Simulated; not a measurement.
# An O vacancy in perovskite SrSnO3, 39 atoms, charge 0

Wanted: path and barrier of the jump (PBEsol and HSE06).

Method: density functional theory, PAW datasets, plane waves.

**1. The starting cell**

39 atoms (8 Sr, 8 Sn, 23 O); a = 8.117 Å, b = 8.117 Å, c = 8.117 Å, α = 90.00°, β = 90.00°, γ = 90.00°. All atoms were shaken off their sites by about 0.02 Å along each axis. Defect site 1: (0.250, 0.250, 0.500).

The runs, in order: (2) PBEsol relaxation at the single k point (¼, ¼, ¼), on 1 × NVIDIA GB200 with 8 threads of Arm Neoverse-V2; (3) HSE06 single point at the single k point (¼, ¼, ¼), on 1 × NVIDIA GB200 with 8 threads of Arm Neoverse-V2; (4) PBEsol band at the single k point (¼, ¼, ¼), on 1 × NVIDIA GB200 with 8 threads of Arm Neoverse-V2; (5) HSE06 single point at the single k point (¼, ¼, ¼), on 1 × NVIDIA GB200 with 8 threads of Arm Neoverse-V2.

**2. Relaxing the atoms with PBEsol**

File in.yaml:

```yaml
crystal:
  lattice:
    - [8.116700, 0.000000, 0.000000]
    - [0.000000, 8.116700, 0.000000]
    - [0.000000, 0.000000, 8.116700]
  atoms:
    - { symbol: Sr, position: [0.001810, 0.997758, 0.001661] }
    - { symbol: Sr, position: [0.995422, 0.008011, 0.499755] }
    - { symbol: Sr, position: [0.997212, 0.502191, 0.001512] }
    - { symbol: Sr, position: [0.999128, 0.496349, 0.502376] }
    - { symbol: Sr, position: [0.501003, 0.999168, 0.003163] }
    - { symbol: Sr, position: [0.499377, 0.002536, 0.498675] }
    - { symbol: Sr, position: [0.496354, 0.499284, 0.997552] }
    - { symbol: Sr, position: [0.503164, 0.496932, 0.501000] }
    - { symbol: Sn, position: [0.253022, 0.250888, 0.255068] }
    - { symbol: Sn, position: [0.250696, 0.247645, 0.750346] }
    - { symbol: Sn, position: [0.247976, 0.745730, 0.250244] }
    - { symbol: Sn, position: [0.249396, 0.752181, 0.747392] }
    - { symbol: Sn, position: [0.747745, 0.250899, 0.248380] }
    - { symbol: Sn, position: [0.747780, 0.251484, 0.748222] }
    - { symbol: Sn, position: [0.748514, 0.750014, 0.250943] }
    - { symbol: Sn, position: [0.752173, 0.750416, 0.747759] }
    - { symbol: O, position: [0.250352, 0.249069, 0.999445] }
    - { symbol: O, position: [0.249951, 0.752603, 0.998000] }
    - { symbol: O, position: [0.252514, 0.748949, 0.501548] }
    - { symbol: O, position: [0.748133, 0.249846, 0.002390] }
    - { symbol: O, position: [0.746928, 0.252915, 0.500014] }
    - { symbol: O, position: [0.746735, 0.746755, 0.003179] }
    - { symbol: O, position: [0.750029, 0.748719, 0.502173] }
    - { symbol: O, position: [0.997892, 0.250810, 0.250516] }
    - { symbol: O, position: [0.997607, 0.250576, 0.753012] }
    - { symbol: O, position: [0.003019, 0.753184, 0.251505] }
    - { symbol: O, position: [0.003021, 0.744189, 0.751939] }
    - { symbol: O, position: [0.498670, 0.248558, 0.252010] }
    - { symbol: O, position: [0.502752, 0.253307, 0.754511] }
    - { symbol: O, position: [0.500884, 0.751911, 0.249578] }
    - { symbol: O, position: [0.497424, 0.753146, 0.750120] }
    - { symbol: O, position: [0.248778, 0.997811, 0.248155] }
    - { symbol: O, position: [0.245706, 0.000345, 0.751267] }
    - { symbol: O, position: [0.254069, 0.497250, 0.252826] }
    - { symbol: O, position: [0.251298, 0.500152, 0.749699] }
    - { symbol: O, position: [0.750775, 0.997526, 0.253456] }
    - { symbol: O, position: [0.747890, 0.000147, 0.748567] }
    - { symbol: O, position: [0.752975, 0.494502, 0.251664] }
    - { symbol: O, position: [0.748237, 0.498903, 0.754676] }
  symmetry: { detect: false }
kpoints:
  mp_grid: { grid: [1, 1, 1], shift: [0.25, 0.25, 0.25] }
hamiltonian:
  xc: pbesol
scf:
  occupations: { method: fermi_dirac, width: 0.01 }
relax:
  f_tol: 0.03
  max_steps: 80
  escape_saddle: false
  adjacent_minimum: "off"
output:
  forces: true
  eigenvalues: true
  populations: true
```

On the command line:

```console
dft run in.yaml --threads 8 --pin off --max-ram 118750MiB --runs-dir r --events-out ev --progress --plain --backend cuda --devices 0, --max-vram 170GiB
```

After this run come: Single point with HSE06; The band; HSE06 single point.

What does the calculation give? Wanted: for each run, top filled to lowest empty.

The runs gave:

| level | time | top filled to lowest empty (eV) |
| --- | --- | --- |
| PBEsol, relaxation | 5.1 s (GPU) | 1.40 |
| HSE06 | 6.5 s (GPU) | 2.16 |
| HSE06, at the band's top | 6.8 s (GPU) | 1.13 |

| quantity | value |
| --- | --- |
| relaxation | 12 recorded steps, 2.37 eV gained |
| largest shift | 0.48 Å (O22) |
| barrier forwards, backwards | 1.68, 1.66 eV |
| jump | O by 2.89 Å |
| band iterations | 9 |
| top less start by HSE06 | 2.12 eV |

Relaxation gains 2.37 eV, with shifts up to 0.48 Å (O22). The PBEsol barrier is 1.68 eV forwards and 1.66 eV back, about 65 times kT at 300 K. The cell's size and k points aren't converged for it. The program's check left the order of the top open. On the same two geometries HSE06 gives 2.12 eV. At the same k points, PBEsol gives a spacing 0.77 eV smaller than the 2.16 eV of HSE06. In a defect cell this spacing can involve defect levels, so it need not be the gap.
